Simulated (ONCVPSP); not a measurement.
# Cu: generating and testing an ONCV potential

Do these settings give a usable potential? It is generated, then checked for transferability, scattering, ghosts and hardness.

Program: ONCVPSP 4.0.1.1 (patched build). Reference atom: PBEsol, scalar-relativistic, spherical and spin-unpolarised. All values are calculated.

## Step 1: Settings

The settings as typed:

* element: copper (Cu, Z = 29)
* type: optimised norm-conserving Vanderbilt (ONCV)
* frozen core: [Ne]
* valence charge: 19
* reference configuration: 3s2 3p6 3d9 (charge +2)
* partial waves: 3s: rc 0.70 bohr, ncon 4, nbas 8, qcut 12 1/bohr, 2 projectors, debl 2.2 Ha; 3p: rc 1.00 bohr, ncon 4, nbas 7, qcut 15.3 1/bohr, 2 projectors, debl 1.7 Ha; 3d: rc 1.05 bohr, ncon 4, nbas 9, qcut 16.4 1/bohr, 3 projectors, debl 2.8 Ha
* local potential: polynomial inside 0.60 bohr (lpopt 3, dvloc0 -1 Ha)
* core correction: Teter function, fcfact 5.75, rcfact 1.3

## Step 2: Generating the potential

Cu.dat reads:

```
# ATOM AND REFERENCE CONFIGURATION
# atsym  z   nc   nv     iexc    psfile
  Cu 29.00    3    3  -116133      upf
#
#   n    l    f
    1    0    2.00
    2    0    2.00
    2    1    6.00
    3    0    2.00
    3    1    6.00
    3    2    9.00
#
# PSEUDOPOTENTIAL AND OPTIMIZATION
# lmax
    2
#
#   l,   rc,      ep,       ncon, nbas, qcut
    0    0.70    0.00    4    8   12.00
    1    1.00    0.00    4    7   15.30
    2    1.05    0.00    4    9   16.40
#
# LOCAL POTENTIAL
# lloc, lpopt,  rc(5),   dvloc0
    4    3    0.60   -1.00
#
# VANDERBILT-KLEINMAN-BYLANDER PROJECTORs
# l, nproj, debl
    0    2    2.20
    1    2    1.70
    2    3    2.80
#
# MODEL CORE CHARGE
# icmod, fcfact, rcfact
    3    5.75    1.30
#
# LOG DERIVATIVE ANALYSIS
# epsh1, epsh2, depsh
   -7.00    5.00    0.04
#
# OUTPUT GRID
# rlmax, drl
    6.00    0.01
#
# TEST CONFIGURATIONS
# ncnf
    4
# nvcnf
#   n    l    f
    4
    3    0    2.00
    3    1    6.00
    3    2   10.00
    4    0    1.00
#
    3
    3    0    2.00
    3    1    6.00
    3    2   10.00
#
    3
    3    0    2.00
    3    1    6.00
    3    2    8.00
#
    3
    3    0    2.00
    3    1    6.00
    3    2    7.00
#
```

Started as:

```console
$ oncvpsp.x < Cu.dat > Cu.out
```

The output, Cu.out (without the consistency checks and plot data):

```text
ONCVPSP  (Optimized Norm-Conservinng Vanderbilt PSeudopotential)
scalar-relativistic version 4.0.1.1, modified

#   n    l    f        energy (Ha)
    1    0    2.00    -3.2591459E+02
    2    0    2.00    -3.9950901E+01
    2    1    6.00    -3.4620841E+01
    3    0    2.00    -5.1428274E+00
    3    1    6.00    -3.5806727E+00
    3    2    9.00    -1.0879733E+00

Reference configufation results
  iterations    23
  all-electron total energy (Ha)   -1.65240935D+03

Begin loop to  construct optimized pseudo wave functions
and semi-local pseudopoentials for all angular momenta

WARNING wellstate: negative energy specified for n= 4 l=  0
WARNING scattering state with energy  0.25000000
WARNING will be used for the first projector

   Wellstate for l =  0  n =  5
     eigenvalue =   0.2500
     asymptotic potential =   0.7500
     half-point radius =  3.0464

Calculating optimized projector #   1

 for l=   0

    Fraction of norm inside rc  0.528473
    Optimizing pswf for qcut=  12.02 a_B^-1,  ecut=  72.24 Ha
    Residual kinetic energy error=  1.55D-03 Ha

    Energy error per electron        Cutoff
         Ha          eV             Ha
         0.01000     0.27211       59.35
         0.00100     0.02721       78.03
         0.00010     0.00272      309.61
         0.00001     0.00027      371.21

Calculating optimized projector #   2

 for l=   0

    Fraction of norm inside rc  0.017020
    Optimizing pswf for qcut=  12.02 a_B^-1,  ecut=  72.24 Ha
    Residual kinetic energy error=  1.26D-04 Ha

    Energy error per electron        Cutoff
         Ha          eV             Ha
         0.01000     0.27211       39.34
         0.00100     0.02721       57.98
         0.00010     0.00272       74.64
         0.00001     0.00027      303.06

WARNING wellstate: negative energy specified for n= 4 l=  1
WARNING scattering state with energy  0.25000000
WARNING will be used for the first projector

   Wellstate for l =  1  n =  5
     eigenvalue =   0.2500
     asymptotic potential =   0.7500
     half-point radius =  4.0205

Calculating optimized projector #   1

 for l=   1

    Fraction of norm inside rc  0.819494
    Optimizing pswf for qcut=  15.29 a_B^-1,  ecut= 116.83 Ha
    Residual kinetic energy error=  8.23D-08 Ha

    Energy error per electron        Cutoff
         Ha          eV             Ha
         0.01000     0.27211       35.77
         0.00100     0.02721       44.85
         0.00010     0.00272       52.37
         0.00001     0.00027       77.30

Calculating optimized projector #   2

 for l=   1

    Fraction of norm inside rc  0.021254
    Optimizing pswf for qcut=  15.29 a_B^-1,  ecut= 116.83 Ha
    Residual kinetic energy error=  9.11D-09 Ha

    Energy error per electron        Cutoff
         Ha          eV             Ha
         0.01000     0.27211       24.44
         0.00100     0.02721       35.12
         0.00010     0.00272       44.10
         0.00001     0.00027       66.28

   Wellstate for l =  2  n =  5
     eigenvalue =   1.7120
     asymptotic potential =   2.2120
     half-point radius =  2.8232

   Wellstate for l =  2  n =  6
     eigenvalue =   4.5120
     asymptotic potential =   5.0120
     half-point radius =  2.6164

Calculating optimized projector #   1

 for l=   2

    Fraction of norm inside rc  0.687262
    Optimizing pswf for qcut=  16.40 a_B^-1,  ecut= 134.54 Ha
    Residual kinetic energy error=  1.99D-07 Ha

    Energy error per electron        Cutoff
         Ha          eV             Ha
         0.01000     0.27211       81.12
         0.00100     0.02721       97.10
         0.00010     0.00272      109.92
         0.00001     0.00027      120.37

Calculating optimized projector #   2

 for l=   2

    Fraction of norm inside rc  0.042644
    Optimizing pswf for qcut=  16.40 a_B^-1,  ecut= 134.54 Ha
    Residual kinetic energy error=  1.95D-07 Ha

    Energy error per electron        Cutoff
         Ha          eV             Ha
         0.01000     0.27211       69.97
         0.00100     0.02721       90.06
         0.00010     0.00272      106.17
         0.00001     0.00027      118.18

Calculating optimized projector #   3

 for l=   2

    Fraction of norm inside rc  0.036305
    Optimizing pswf for qcut=  16.40 a_B^-1,  ecut= 134.54 Ha
    Residual kinetic energy error=  8.78D-07 Ha

    Energy error per electron        Cutoff
         Ha          eV             Ha
         0.01000     0.27211       75.49
         0.00100     0.02721       95.98
         0.00010     0.00272      111.92
         0.00001     0.00027      124.02

Construct Vanderbilt / Kleinmman-Bylander projectors

B matrix Hermiticity error, ll=   0
   1   2   -6.1591E-04

  Orthonormal projector coefficients  3.3138E+01  4.0042E+00

B matrix Hermiticity error, ll=   1
   1   2   -3.7696E-04

  Orthonormal projector coefficients  1.3041E+01  2.4662E+00

B matrix Hermiticity error, ll=   2
   1   2   -2.8286E-04
   1   3    4.5213E-04
   2   3    9.3597E-05

  Orthonormal projector coefficients -1.6115E+01 -6.7615E+00 -1.4254E+00

Model core correction analysis
  based on d2Exc/dn_idn_j

d2excae - all-electron derivatives

   -4.272499D-02   -3.986080D-02   -3.028604D-02
   -3.986096D-02   -3.843386D-02   -2.993507D-02
   -3.028636D-02   -2.993524D-02   -2.851108D-02

d2excps - pseudofunction derivatives with no core correction

   -4.379895D-02   -4.146028D-02   -3.417876D-02
   -4.146038D-02   -3.998690D-02   -3.332456D-02
   -3.417900D-02   -3.332471D-02   -3.050210D-02

rms 2nd derivative error    2.706556E-03

rmatch, rhocmatch    0.3521   76.6446

Teter function model core charge with specified parameters

d2excps - pseudofunction derivatives with core correction

   -4.226505D-02   -3.953710D-02   -3.289927D-02
   -3.953725D-02   -3.753141D-02   -3.180005D-02
   -3.289953D-02   -3.180016D-02   -2.943619D-02

rms 2nd derivative error    1.588329E-03

Pseudoatom total energy -194.812557

Diagnostic tests using Vanderbilt-Kleinman-Bylander pseudopotentials
  1 or more projectors used as specified by nproj input data

   l    rcore       rmatch      e in        delta e   norm test  slope test

   0   0.7004704   0.7217382  -5.1428274  -0.0001664   1.0002494   1.0003604
   0   0.7004704   0.7217382   0.2500000   0.0000376   1.0007235   1.0007235

   1   1.0029254   1.0333764  -3.5806727  -0.0000143   1.0002042   1.0002380
   1   1.0029254   1.0333764   0.2500000   0.0000738   1.0004936   1.0004936

   2   1.0520890   1.0840327  -1.0879733  -0.0000574   1.0001552   1.0001083
   2   1.0520890   1.0840327   1.7120267   0.0000094   1.0003868   1.0003868
   2   1.0520890   1.0840327   4.5120267   0.0001394   1.0004787   1.0004787

 Testing for bound ghosts
   n   l    E NL Schr. Eq   E Basis Diag.   E Cutoff

   1   0       -5.142994       -5.136764    532.64

   2   1       -3.580687       -3.580453    221.60

   3   2       -1.088031       -1.079721    500.58

 Testing for highly-localized positive-energy ghosts
       l    <radius>/rc     E Basis Diag.   E Cutoff

       0        0.871727       25.420823    532.64  WARNING - GHOST(+)

Test configuration 0

   n   l     f        eae           eps        diff
   1   0  2.0000 -325.91458699
   2   0  2.0000  -39.95090070
   2   1  6.0000  -34.62084051
   3   0  2.0000   -5.14282741   -5.14299379   -1.66D-04
   3   1  6.0000   -3.58067272   -3.58068705   -1.43D-05
   3   2  9.0000   -1.08797326   -1.08803061   -5.74D-05

    Total energies and differences
      AE_ref= -1.65240935D+03  AE_tst= -1.65240935D+03  dif=  0.00D+00
      PS_ref= -1.94812557D+02  PS_tst= -1.94812557D+02  dif=  1.14D-13
      PSP excitation error= -1.14D-13

Test configuration 1

   n   l     f        eae           eps        diff
   1   0  2.0000 -324.97347039
   2   0  2.0000  -39.00749990
   2   1  6.0000  -33.67798976
   3   0  2.0000   -4.20429104   -4.20437391   -8.29D-05
   3   1  6.0000   -2.64592314   -2.64588334    3.98D-05
   3   2 10.0000   -0.18594224   -0.18595949   -1.73D-05
   4   0  1.0000   -0.16936025   -0.16934956    1.07D-05

    Total energies and differences
      AE_ref= -1.65240935D+03  AE_tst= -1.65349048D+03  dif= -1.08D+00
      PS_ref= -1.94812557D+02  PS_tst= -1.95893739D+02  dif= -1.08D+00
      PSP excitation error=  4.92D-05

Test configuration 2

   n   l     f        eae           eps        diff
   1   0  2.0000 -325.28907822
   2   0  2.0000  -39.31314948
   2   1  6.0000  -33.98450218
   3   0  2.0000   -4.51954537   -4.51925663    2.89D-04
   3   1  6.0000   -2.96243084   -2.96192445    5.06D-04
   3   2 10.0000   -0.50135177   -0.50139067   -3.89D-05

    Total energies and differences
      AE_ref= -1.65240935D+03  AE_tst= -1.65319260D+03  dif= -7.83D-01
      PS_ref= -1.94812557D+02  PS_tst= -1.95595935D+02  dif= -7.83D-01
      PSP excitation error=  1.23D-04

Test configuration 3

   n   l     f        eae           eps        diff
   1   0  2.0000 -326.68603921
   2   0  2.0000  -40.74244185
   2   1  6.0000  -35.41044705
   3   0  2.0000   -5.89243288   -5.89313103   -6.98D-04
   3   1  6.0000   -4.32233233   -4.32317343   -8.41D-04
   3   2  8.0000   -1.79635582   -1.79568585    6.70D-04

    Total energies and differences
      AE_ref= -1.65240935D+03  AE_tst= -1.65097639D+03  dif=  1.43D+00
      PS_ref= -1.94812557D+02  PS_tst= -1.93379704D+02  dif=  1.43D+00
      PSP excitation error=  1.04D-04

Test configuration 4

   n   l     f        eae           eps        diff
   1   0  2.0000 -327.58328546
   2   0  2.0000  -41.66607949
   2   1  6.0000  -36.33196258
   3   0  2.0000   -6.74129146   -6.74189674   -6.05D-04
   3   1  6.0000   -5.16130209   -5.16266869   -1.37D-03
   3   2  7.0000   -2.60551455   -2.60233617    3.18D-03

    Total energies and differences
      AE_ref= -1.65240935D+03  AE_tst= -1.64878339D+03  dif=  3.63D+00
      PS_ref= -1.94812557D+02  PS_tst= -1.91188268D+02  dif=  3.62D+00
      PSP excitation error=  1.66D-03
```

It took 8.6 s on 1 thread of Neoverse-N1, shared host.

The projector energies used in the s channel were -5.143, 0.250 Ha; the program set a typed value aside. The projector energies used in the p channel were -3.581, 0.250 Ha; the program set a typed value aside.

Partial waves on a coarse radial grid (AE all-electron, PS pseudo):

```tsv
r (bohr)	3s AE	3s PS
0.053	0.1926	0.0347
0.105	-0.4473	0.0849
0.158	-0.7062	0.1672
0.210	-0.5623	0.2864
0.262	-0.2074	0.4411
0.315	0.2135	0.6228
0.368	0.5987	0.8116
0.420	0.9005	0.9872
0.473	1.1185	1.1405
0.525	1.2498	1.2505
0.578	1.3141	1.3121
0.630	1.3225	1.3218
0.683	1.2910	1.2907
0.735	1.2328	1.2325
0.788	1.1558	1.1555
0.840	1.0704	1.0701
0.893	0.9791	0.9788
0.945	0.8893	0.8891
0.998	0.8005	0.8003
1.050	0.7177	0.7175
1.102	0.6403	0.6401
1.155	0.5675	0.5674
1.208	0.5011	0.5010
1.260	0.4422	0.4420
1.313	0.3881	0.3880
1.365	0.3407	0.3406
```

Densities times 4π (e/bohr³); a dash where the program caps the true core:

```tsv
r (bohr)	pseudo valence	true core	model core
0.053	2.33	–	422.3
0.158	17.48	–	301
0.262	49.14	343.1	150.8
0.368	79.27	58.37	48.92
0.473	85.29	9.006	9.197
0.578	69.54	1.332	0.6803
0.683	47.71	0.1948	0.000423
0.788	30.25	0.02836	0.007991
0.893	18.77	0.004133	0.0001774
0.998	11.64	0.0006082	0.0004202
1.102	7.297	9.256e-05	5.249e-05
1.208	4.578	1.355e-05	3.669e-05
1.313	2.928	2.092e-06	1.369e-05
```

## Step 3: The configuration tests of the same run

The tests as a table, with energies relative to 3s2 3p6 3d9.

```csv
valence configuration,charge,ΔE all-electron (eV),error AE − PS (meV)
3s2 3p6 3d10 4s1,0,-29.419,+1.3
3s2 3p6 3d10,+1,-21.313,+3.3
3s2 3p6 3d8,+3,38.993,+2.8
3s2 3p6 3d7,+4,98.667,+45
```

## Step 4: Does it scatter like the atom?

Taken from the files of the generation run. The phase is arctan(r·R′/R) of the radial function R, unwrapped, with energies in Ha. A pole is an energy at which the radial function vanishes at the test radius. The pseudo phase is shifted by a multiple of π to meet the all-electron one at the reference energy. Levels narrower than the energy grid can be missing from the poles. The last column is the largest difference on the grid between −0.5 and +0.5 Ha.

| channel | radius (bohr) | reference (Ha) | poles AE | poles PS | window around the reference with phases within 0.05 rad (Ha) | largest difference near zero (rad) |
| --- | --- | --- | --- | --- | --- | --- |
| s | 0.71 | -5.14 | none | none | the whole range | 0.000 |
| p | 1.01 | -3.58 | -1.43 | -1.43 | the whole range | 0.000 |
| d | 1.06 | -1.09 | 0.65 | 0.65 | the whole range | 0.000 |

Phases (rad) along the scan:

```tsv
E (Ha)	s AE	s PS	d AE	d PS
-6.96	-0.707	-0.707	1.192	1.192
-6.32	-0.837	-0.837	1.158	1.158
-5.68	-0.945	-0.945	1.114	1.114
-5.04	-1.034	-1.034	1.054	1.054
-4.40	-1.109	-1.109	0.968	0.968
-3.76	-1.171	-1.171	0.831	0.831
-3.12	-1.224	-1.224	0.592	0.592
-2.48	-1.270	-1.270	0.141	0.141
-1.84	-1.309	-1.309	-0.522	-0.522
-1.20	-1.343	-1.343	-1.030	-1.030
-0.56	-1.373	-1.373	-1.308	-1.308
0.08	-1.401	-1.401	-1.470	-1.470
0.72	-1.425	-1.425	-1.582	-1.582
1.36	-1.447	-1.447	-1.671	-1.671
2.00	-1.467	-1.467	-1.752	-1.752
2.64	-1.485	-1.485	-1.837	-1.837
3.28	-1.502	-1.502	-1.938	-1.938
3.92	-1.518	-1.518	-2.071	-2.071
4.56	-1.533	-1.533	-2.268	-2.268
```

## Step 5: Convergence and ghost test

From the same output: the cutoffs (Ha) at which the residual kinetic energy of the hardest occupied pseudo-wave falls to 1 and 0.1 mHa per electron are 97 Ha and 310 Ha.

The program's own ghost test: no bound ghost flagged; GHOST(+) flagged for s at 691.7 eV.

Cutoff (Ha) at which the first wave of each channel reaches a given error (Ha per electron):

```tsv
error	s	p	d
1.0e-02	59.4	35.8	81.1
3.2e-03	67.4	40.5	89.4
1.0e-03	78.0	44.8	97.1
3.2e-04	183.5	48.7	103.8
1.0e-04	309.6	52.4	109.9
3.2e-05	345.4	57.5	115.0
1.0e-05	371.2	77.3	120.4
```

## Step 6: Summary of results

```
                                                quantity                                     value
  cutoffs for 1 and 0.1 mHa per electron, occupied waves                          97 Ha and 310 Ha
                                            bound ghosts                                none found
                                          GHOST(+) flags                               s at 692 eV
                            largest test error (AE − PS)                  +45 meV, for 3s2 3p6 3d7
largest phase difference near zero energy, channels read                                 0.000 rad
 rms error of d²Exc/dn², without and with the model core                         2.71 and 1.59 mHa
                 projector energies reset by the program  s: -5.143, 0.250 Ha; p: -3.581, 0.250 Ha
```

What this shows: By total energies transferability is fair: the largest error is 45 meV on 98.7 eV, for 3s2 3p6 3d7. That test lies far up in energy; among those under 40 eV, nearer to bonding, the largest error is 3.3 meV. It counts as very hard, with 97 Ha needed at the looser tolerance. The tighter tolerance needs 310 Ha, and converged work needs a cutoff nearer that. At the looser tolerance the 3d wave is the slowest; 3s needs 78 Ha. The program's ghost test flags no bound state. Near zero energy the phases of the channels with partial waves agree within 0.001 rad. The program also flags highly localised states, GHOST(+) (s).
